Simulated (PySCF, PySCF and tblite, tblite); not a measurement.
# C₆H₁₁N: a scan of pyramidal angle, part 2 of 4

PySCF and tblite. Atoms count from 0. The steps go on from the part before.

## 9. Shieldings, coordinate held at -38.5: PBE0/pcSseg-1 in chloroform

The job: settings as JSON, then the geometry in Å.

```
{"job": {"kind": "nmr", "xc": "PBE0", "basis": "pcSseg-1", "solvent": "chloroform", "every": 1, "pop": false}, "charge": 0, "multiplicity": 1}
C     -3.024004    -0.312346    -0.485258
C     -1.888249     0.290447    -0.189658
C     -1.091737     0.043544     1.052084
C      0.305272    -0.435130     0.704682
N      1.344945    -0.128268     1.619789
C      1.405025     0.529259     0.362569
C      2.435312     0.169224    -0.684347
H     -3.471715    -1.033476     0.179174
H     -3.560693    -0.108067    -1.396212
H     -1.458070     1.010569    -0.873626
H     -1.589372    -0.699437     1.678747
H     -0.997196     0.969227     1.624139
H      0.318680    -1.390531     0.175531
H      2.008434    -0.713828     2.093137
H      1.185132     1.592878     0.417796
H      2.634096    -0.900863    -0.676932
H      2.080091     0.449013    -1.674376
H      3.369244     0.695648    -0.491955
```

Standard output:

```text
coarse grid: 14400 points
cycle   1  E = -289.4688122734  dE =  9.222e-01  |g| = 4.261e-01  |ddm| = 3.686e+00
cycle   2  E = -289.4718457206  dE = -3.033e-03  |g| = 4.324e-01  |ddm| = 7.720e-01
cycle   3  E = -289.5169390557  dE = -4.509e-02  |g| = 4.303e-02  |ddm| = 3.823e-01
cycle   4  E = -289.5171568352  dE = -2.178e-04  |g| = 2.670e-02  |ddm| = 5.126e-02
cycle   5  E = -289.5173078216  dE = -1.510e-04  |g| = 4.106e-03  |ddm| = 2.570e-02
cycle   6  E = -289.5173109721  dE = -3.151e-06  |g| = 1.621e-03  |ddm| = 4.640e-03
final grid: 137336 points
cycle   7  E = -289.5576947682  dE = -4.260e-05  |g| = 9.106e-03  |ddm| = 3.650e-02
cycle   8  E = -289.5576882808  dE =  6.487e-06  |g| = 1.053e-02  |ddm| = 1.718e-02
cycle   9  E = -289.5577158909  dE = -2.761e-05  |g| = 1.342e-03  |ddm| = 9.239e-03
cycle  10  E = -289.5577163333  dE = -4.424e-07  |g| = 1.905e-04  |ddm| = 1.030e-03
cycle  11  E = -289.5577163410  dE = -7.639e-09  |g| = 8.360e-05  |ddm| = 2.108e-04
cycle  12  E = -289.5577163425  dE = -1.538e-09  |g| = 1.688e-05  |ddm| = 8.696e-05
cycle  13  E = -289.5577163426  dE = -6.014e-11  |g| = 4.958e-06  |ddm| = 1.953e-05
converged SCF energy = -289.5577163426

GIAO shielding tensors (ppm)
atom      isotropic    diamagn.    paramagn.     s11        s22        s33       span
  0 C       65.397     253.019    -187.622    -46.445     85.169    157.467    203.912
  1 C       39.695     256.455    -216.760    -83.774     45.477    157.381    241.154
  2 C      139.458     246.651    -107.193    117.113    141.424    159.836     42.723
  3 C      150.250     248.832     -98.581    113.490    131.111    206.150     92.660
  4 N      220.712     324.818    -104.106    132.033    246.384    283.719    151.686
  5 C      154.527     250.886     -96.359    118.066    140.778    204.737     86.671
  6 C      166.297     246.752     -80.455    145.845    162.597    190.449     44.604
  7 H       26.199      30.366      -4.167     22.908     25.393     30.296      7.389
  8 H       26.363      29.218      -2.855     23.345     25.201     30.542      7.197
  9 H       25.368      32.868      -7.500     22.267     24.054     29.782      7.516
 10 H       28.981      31.368      -2.387     25.161     28.375     33.406      8.245
 11 H       30.053      30.727      -0.674     26.255     29.354     34.549      8.294
 12 H       30.041      33.167      -3.126     23.558     29.866     36.698     13.140
 13 H       29.332      34.086      -4.754     23.417     25.133     39.448     16.032
 14 H       29.837      32.187      -2.351     22.985     28.476     38.049     15.064
 15 H       31.308      30.290       1.018     26.783     29.470     37.671     10.888
 16 H       29.941      30.082      -0.141     25.165     28.023     36.636     11.471
 17 H       29.996      27.769       2.227     25.644     27.415     36.930     11.286
```

Run time: 22 s. Hardware: 1 thread of Arm Neoverse V1, shared host; peak memory 0.99 GiB.

Key values: HOMO -6.45 eV, LUMO 0.47 eV; dipole 1.47 D.

## 10. Shieldings, coordinate held at 50.7: PBE0/pcSseg-1 in chloroform

The job: settings as JSON, then the geometry in Å.

```
{"job": {"kind": "nmr", "xc": "PBE0", "basis": "pcSseg-1", "solvent": "chloroform", "every": 1, "pop": false}, "charge": 0, "multiplicity": 1}
C     -2.996819    -0.295942    -0.439412
C     -1.862256     0.308520    -0.143252
C     -1.019833    -0.013843     1.051943
C      0.339980    -0.518895     0.611278
N      1.487454    -0.469679     1.491012
C      1.451118     0.424646     0.350556
C      2.449917     0.164325    -0.747252
H     -3.406592    -1.069012     0.190254
H     -3.568144    -0.045213    -1.316862
H     -1.464180     1.079406    -0.790649
H     -1.513493    -0.771366     1.665676
H     -0.886613     0.888095     1.658915
H      0.299071    -1.423306     0.011747
H      1.305400    -0.019743     2.382987
H      1.256633     1.480131     0.536211
H      2.655224    -0.900313    -0.807221
H      2.057337     0.507112    -1.702992
H      3.382365     0.686444    -0.544829
```

Standard output:

```text
coarse grid: 14400 points
cycle   1  E = -289.4811630022  dE =  8.819e-01  |g| = 4.187e-01  |ddm| = 3.672e+00
cycle   2  E = -289.4849071612  dE = -3.744e-03  |g| = 4.191e-01  |ddm| = 7.471e-01
cycle   3  E = -289.5278736173  dE = -4.297e-02  |g| = 4.341e-02  |ddm| = 3.607e-01
cycle   4  E = -289.5280819219  dE = -2.083e-04  |g| = 2.819e-02  |ddm| = 4.722e-02
cycle   5  E = -289.5282549083  dE = -1.730e-04  |g| = 4.330e-03  |ddm| = 2.499e-02
cycle   6  E = -289.5282583248  dE = -3.416e-06  |g| = 1.977e-03  |ddm| = 4.468e-03
final grid: 137336 points
cycle   7  E = -289.5686503806  dE = -4.565e-05  |g| = 9.482e-03  |ddm| = 3.851e-02
cycle   8  E = -289.5686424240  dE =  7.957e-06  |g| = 1.110e-02  |ddm| = 1.742e-02
cycle   9  E = -289.5686732171  dE = -3.079e-05  |g| = 1.470e-03  |ddm| = 9.496e-03
cycle  10  E = -289.5686737499  dE = -5.329e-07  |g| = 1.943e-04  |ddm| = 1.099e-03
cycle  11  E = -289.5686737574  dE = -7.521e-09  |g| = 8.929e-05  |ddm| = 2.228e-04
cycle  12  E = -289.5686737592  dE = -1.765e-09  |g| = 1.956e-05  |ddm| = 9.040e-05
cycle  13  E = -289.5686737593  dE = -7.833e-11  |g| = 5.401e-06  |ddm| = 1.884e-05
converged SCF energy = -289.5686737593

GIAO shielding tensors (ppm)
atom      isotropic    diamagn.    paramagn.     s11        s22        s33       span
  0 C       64.964     253.318    -188.354    -46.815     83.906    157.801    204.616
  1 C       40.488     256.466    -215.979    -82.155     47.711    155.907    238.062
  2 C      141.494     247.883    -106.389    122.087    143.709    158.685     36.598
  3 C      148.651     249.638    -100.987    117.397    136.592    191.964     74.567
  4 N      222.485     324.584    -102.099    148.028    233.650    285.776    137.748
  5 C      154.436     253.707     -99.271    119.793    140.718    202.797     83.004
  6 C      164.823     246.243     -81.420    144.262    159.885    190.322     46.060
  7 H       26.152      30.551      -4.399     22.829     25.334     30.291      7.462
  8 H       26.340      29.285      -2.946     23.374     25.197     30.447      7.074
  9 H       25.352      33.089      -7.737     22.351     24.183     29.523      7.173
 10 H       28.893      31.788      -2.895     24.841     28.124     33.714      8.874
 11 H       30.211      31.884      -1.673     26.447     29.351     34.835      8.388
 12 H       30.518      32.962      -2.444     23.797     29.981     37.775     13.978
 13 H       31.378      34.072      -2.694     24.958     25.980     43.194     18.236
 14 H       29.878      33.643      -3.765     23.638     28.917     37.080     13.442
 15 H       31.262      29.672       1.590     26.822     29.245     37.720     10.897
 16 H       30.208      29.982       0.226     25.359     28.273     36.991     11.632
 17 H       30.019      27.645       2.374     25.675     27.270     37.111     11.435
```

Wall time 22 s (1 thread of Arm Neoverse V1, shared host); peak memory 1 GiB.

This run: HOMO -6.89 eV, LUMO 0.38 eV; dipole 1.82 D.

## 11. Shieldings, coordinate held at 19.1: PBE0/pcSseg-1 in chloroform

The job: settings as JSON, then the geometry in Å.

```
{"job": {"kind": "nmr", "xc": "PBE0", "basis": "pcSseg-1", "solvent": "chloroform", "every": 1, "pop": false}, "charge": 0, "multiplicity": 1}
C     -3.011255    -0.305224    -0.473677
C     -1.879313     0.304974    -0.177207
C     -1.063543     0.030555     1.045116
C      0.313037    -0.499575     0.658529
N      1.422592    -0.343251     1.502958
C      1.430450     0.463076     0.353240
C      2.444640     0.180264    -0.731776
H     -3.440178    -1.048165     0.179198
H     -3.561374    -0.087227    -1.373375
H     -1.465235     1.045578    -0.849172
H     -1.571687    -0.699619     1.679433
H     -0.933816     0.954013     1.616439
H      0.266344    -1.431598     0.093680
H      1.731281    -0.409802     2.443126
H      1.196061     1.527789     0.458872
H      2.659421    -0.883828    -0.771311
H      2.057618     0.500734    -1.697087
H      3.371624     0.715134    -0.534252
```

Standard output:

```text
coarse grid: 14400 points
cycle   1  E = -289.4536564007  dE =  9.615e-01  |g| = 4.357e-01  |ddm| = 3.688e+00
cycle   2  E = -289.4540428673  dE = -3.865e-04  |g| = 4.559e-01  |ddm| = 7.743e-01
cycle   3  E = -289.5036601267  dE = -4.962e-02  |g| = 4.266e-02  |ddm| = 3.946e-01
cycle   4  E = -289.5038634994  dE = -2.034e-04  |g| = 2.871e-02  |ddm| = 5.621e-02
cycle   5  E = -289.5040422539  dE = -1.788e-04  |g| = 3.312e-03  |ddm| = 2.569e-02
cycle   6  E = -289.5040438544  dE = -1.601e-06  |g| = 1.943e-03  |ddm| = 3.637e-03
final grid: 137336 points
cycle   7  E = -289.5445665798  dE = -4.181e-05  |g| = 9.204e-03  |ddm| = 3.611e-02
cycle   8  E = -289.5445584980  dE =  8.082e-06  |g| = 1.089e-02  |ddm| = 1.740e-02
cycle   9  E = -289.5445881673  dE = -2.967e-05  |g| = 1.478e-03  |ddm| = 9.396e-03
cycle  10  E = -289.5445887070  dE = -5.398e-07  |g| = 1.742e-04  |ddm| = 1.100e-03
cycle  11  E = -289.5445887131  dE = -6.027e-09  |g| = 8.457e-05  |ddm| = 2.163e-04
cycle  12  E = -289.5445887146  dE = -1.584e-09  |g| = 1.685e-05  |ddm| = 8.663e-05
cycle  13  E = -289.5445887147  dE = -5.957e-11  |g| = 4.832e-06  |ddm| = 1.952e-05
converged SCF energy = -289.5445887147

GIAO shielding tensors (ppm)
atom      isotropic    diamagn.    paramagn.     s11        s22        s33       span
  0 C       65.319     253.166    -187.847    -46.453     85.300    157.111    203.564
  1 C       39.617     256.255    -216.638    -82.864     46.057    155.657    238.522
  2 C      140.938     247.067    -106.129    120.357    143.524    158.933     38.576
  3 C      148.576     248.067     -99.490    112.210    129.851    203.668     91.459
  4 N      225.863     326.465    -100.602    126.076    237.599    313.914    187.838
  5 C      154.089     251.132     -97.042    114.944    136.189    211.136     96.192
  6 C      163.267     246.636     -83.369    138.189    160.884    190.728     52.539
  7 H       26.200      30.422      -4.222     22.911     25.406     30.282      7.371
  8 H       26.362      29.190      -2.828     23.364     25.222     30.501      7.137
  9 H       25.327      32.804      -7.477     22.308     24.144     29.530      7.223
 10 H       29.041      31.479      -2.439     25.163     28.583     33.376      8.213
 11 H       30.044      31.008      -0.964     26.553     29.062     34.518      7.965
 12 H       29.900      32.375      -2.475     22.820     29.647     37.233     14.414
 13 H       27.618      34.689      -7.071     22.304     24.562     35.987     13.683
 14 H       29.463      32.490      -3.027     22.886     28.479     37.024     14.137
 15 H       31.205      29.721       1.483     27.003     29.150     37.460     10.457
 16 H       30.134      29.962       0.172     25.529     28.161     36.712     11.183
 17 H       29.989      27.750       2.240     25.980     27.495     36.492     10.511
```

It took 22 s on 1 thread of Arm Neoverse V1, shared host; peak memory 1 GiB.

This run: HOMO -6.13 eV, LUMO 0.46 eV; dipole 0.78 D.

## 12. Shieldings, coordinate held at -19.1: PBE0/pcSseg-1 in chloroform

The job: settings as JSON, then the geometry in Å.

```
{"job": {"kind": "nmr", "xc": "PBE0", "basis": "pcSseg-1", "solvent": "chloroform", "every": 1, "pop": false}, "charge": 0, "multiplicity": 1}
C     -3.021375    -0.311929    -0.482869
C     -1.887175     0.293425    -0.185694
C     -1.083576     0.036258     1.048442
C      0.309574    -0.456088     0.684684
N      1.368271    -0.208968     1.571206
C      1.421467     0.507777     0.363587
C      2.437435     0.173457    -0.709887
H     -3.464997    -1.039010     0.177817
H     -3.561561    -0.103298    -1.390734
H     -1.461343     1.019112    -0.866394
H     -1.582431    -0.705727     1.675458
H     -0.979515     0.959781     1.622617
H      0.294585    -1.395001     0.122174
H      1.915814    -0.601664     2.299052
H      1.208186     1.576020     0.438314
H      2.638476    -0.895525    -0.723136
H      2.062954     0.471729    -1.687178
H      3.371629     0.701221    -0.524375
```

Standard output:

```text
coarse grid: 14400 points
cycle   1  E = -289.4539256189  dE =  9.598e-01  |g| = 4.342e-01  |ddm| = 3.690e+00
cycle   2  E = -289.4547706017  dE = -8.450e-04  |g| = 4.526e-01  |ddm| = 7.618e-01
cycle   3  E = -289.5036067704  dE = -4.884e-02  |g| = 4.260e-02  |ddm| = 3.903e-01
cycle   4  E = -289.5038145222  dE = -2.078e-04  |g| = 2.803e-02  |ddm| = 5.688e-02
cycle   5  E = -289.5039830801  dE = -1.686e-04  |g| = 3.411e-03  |ddm| = 2.579e-02
cycle   6  E = -289.5039849742  dE = -1.894e-06  |g| = 1.712e-03  |ddm| = 3.859e-03
final grid: 137336 points
cycle   7  E = -289.5445378728  dE = -4.103e-05  |g| = 9.156e-03  |ddm| = 3.560e-02
cycle   8  E = -289.5445308878  dE =  6.985e-06  |g| = 1.066e-02  |ddm| = 1.722e-02
cycle   9  E = -289.5445592010  dE = -2.831e-05  |g| = 1.385e-03  |ddm| = 9.277e-03
cycle  10  E = -289.5445596739  dE = -4.729e-07  |g| = 1.803e-04  |ddm| = 1.048e-03
cycle  11  E = -289.5445596806  dE = -6.630e-09  |g| = 8.384e-05  |ddm| = 2.087e-04
cycle  12  E = -289.5445596821  dE = -1.552e-09  |g| = 1.639e-05  |ddm| = 8.640e-05
cycle  13  E = -289.5445596822  dE = -5.434e-11  |g| = 4.880e-06  |ddm| = 1.939e-05
converged SCF energy = -289.5445596822

GIAO shielding tensors (ppm)
atom      isotropic    diamagn.    paramagn.     s11        s22        s33       span
  0 C       65.384     253.022    -187.639    -46.317     85.281    157.187    203.503
  1 C       39.553     256.351    -216.798    -83.373     45.280    156.752    240.125
  2 C      139.097     246.768    -107.671    115.845    141.809    159.636     43.791
  3 C      149.107     248.127     -99.020    111.652    128.952    206.718     95.067
  4 N      225.950     326.579    -100.629    126.117    236.469    315.263    189.146
  5 C      153.593     250.469     -96.876    115.210    137.531    208.039     92.828
  6 C      165.187     246.714     -81.527    142.921    162.136    190.504     47.583
  7 H       26.209      30.358      -4.149     22.935     25.421     30.273      7.339
  8 H       26.366      29.183      -2.817     23.360     25.217     30.522      7.162
  9 H       25.341      32.791      -7.450     22.282     24.071     29.669      7.387
 10 H       29.006      31.387      -2.381     25.249     28.570     33.198      7.949
 11 H       30.024      30.741      -0.717     26.487     29.146     34.441      7.954
 12 H       29.832      32.609      -2.777     23.151     29.662     36.684     13.533
 13 H       27.627      34.584      -6.957     22.267     24.573     36.039     13.771
 14 H       29.486      32.088      -2.602     22.577     28.330     37.550     14.974
 15 H       31.240      29.945       1.295     26.837     29.339     37.543     10.706
 16 H       30.035      30.018       0.016     25.368     28.139     36.596     11.229
 17 H       30.022      27.772       2.250     25.891     27.540     36.634     10.743
```

Wall time 22 s (1 thread of Arm Neoverse V1, shared host); peak memory 0.91 GiB.

In short: HOMO -6.12 eV, LUMO 0.47 eV; dipole 0.93 D.

## 13. Shieldings, coordinate held at -50.7: PBE0/pcSseg-1 in chloroform

The job: settings as JSON, then the geometry in Å.

```
{"job": {"kind": "nmr", "xc": "PBE0", "basis": "pcSseg-1", "solvent": "chloroform", "every": 1, "pop": false}, "charge": 0, "multiplicity": 1}
C     -3.017962    -0.311705    -0.486771
C     -1.881414     0.290694    -0.193452
C     -1.094873     0.055232     1.057563
C      0.305666    -0.420362     0.729291
N      1.349316    -0.078091     1.674013
C      1.375614     0.536346     0.363121
C      2.433258     0.168013    -0.647627
H     -3.468647    -1.023713     0.185404
H     -3.551400    -0.115657    -1.401370
H     -1.444369     1.001835    -0.882592
H     -1.595345    -0.685504     1.684229
H     -1.010933     0.984885     1.625247
H      0.336349    -1.400619     0.256497
H      2.049650    -0.801900     1.802783
H      1.130349     1.593894     0.388963
H      2.632682    -0.902604    -0.622199
H      2.103274     0.433032    -1.650686
H      3.360987     0.699037    -0.437805
```

Standard output:

```text
coarse grid: 14400 points
cycle   1  E = -289.4822978785  dE =  8.795e-01  |g| = 4.144e-01  |ddm| = 3.678e+00
cycle   2  E = -289.4871691950  dE = -4.871e-03  |g| = 4.095e-01  |ddm| = 7.472e-01
cycle   3  E = -289.5282050740  dE = -4.104e-02  |g| = 4.284e-02  |ddm| = 3.597e-01
cycle   4  E = -289.5284174228  dE = -2.123e-04  |g| = 2.661e-02  |ddm| = 4.704e-02
cycle   5  E = -289.5285672754  dE = -1.499e-04  |g| = 4.421e-03  |ddm| = 2.548e-02
cycle   6  E = -289.5285711053  dE = -3.830e-06  |g| = 1.586e-03  |ddm| = 4.840e-03
final grid: 137336 points
cycle   7  E = -289.5690960231  dE = -4.539e-05  |g| = 9.238e-03  |ddm| = 3.870e-02
cycle   8  E = -289.5690899539  dE =  6.069e-06  |g| = 1.057e-02  |ddm| = 1.719e-02
cycle   9  E = -289.5691177248  dE = -2.777e-05  |g| = 1.329e-03  |ddm| = 9.256e-03
cycle  10  E = -289.5691181564  dE = -4.316e-07  |g| = 2.042e-04  |ddm| = 1.029e-03
cycle  11  E = -289.5691181652  dE = -8.839e-09  |g| = 8.387e-05  |ddm| = 2.086e-04
cycle  12  E = -289.5691181668  dE = -1.548e-09  |g| = 1.899e-05  |ddm| = 8.886e-05
cycle  13  E = -289.5691181668  dE = -7.128e-11  |g| = 5.402e-06  |ddm| = 1.908e-05
converged SCF energy = -289.5691181668

GIAO shielding tensors (ppm)
atom      isotropic    diamagn.    paramagn.     s11        s22        s33       span
  0 C       65.258     253.058    -187.801    -46.882     84.985    157.671    204.553
  1 C       39.868     256.596    -216.728    -83.858     46.057    157.406    241.264
  2 C      141.098     246.559    -105.462    121.724    141.779    159.790     38.065
  3 C      149.110     249.931    -100.821    114.829    134.476    198.025     83.196
  4 N      220.861     323.764    -102.902    146.074    230.039    286.471    140.397
  5 C      154.281     251.876     -97.594    120.683    144.979    197.181     76.498
  6 C      165.447     247.068     -81.621    143.676    162.121    190.542     46.866
  7 H       26.176      30.405      -4.229     22.847     25.358     30.324      7.477
  8 H       26.351      29.282      -2.931     23.308     25.192     30.553      7.245
  9 H       25.405      33.015      -7.611     22.278     24.044     29.893      7.615
 10 H       28.996      31.407      -2.410     25.043     28.232     33.713      8.669
 11 H       30.096      30.748      -0.652     26.021     29.507     34.761      8.741
 12 H       30.189      33.864      -3.675     23.786     30.044     36.737     12.951
 13 H       31.531      33.823      -2.292     25.250     25.852     43.491     18.241
 14 H       30.128      32.454      -2.325     23.689     28.581     38.116     14.427
 15 H       31.410      30.737       0.673     26.900     29.532     37.799     10.899
 16 H       29.852      30.200      -0.348     25.037     27.799     36.719     11.682
 17 H       29.900      27.846       2.054     25.454     27.210     37.037     11.583
```

Run time: 21 s. Hardware: 1 thread of Arm Neoverse V1, shared host; peak memory 0.84 GiB.

In short: HOMO -6.91 eV, LUMO 0.45 eV; dipole 1.97 D.

(Continued in part 3 of 4.)
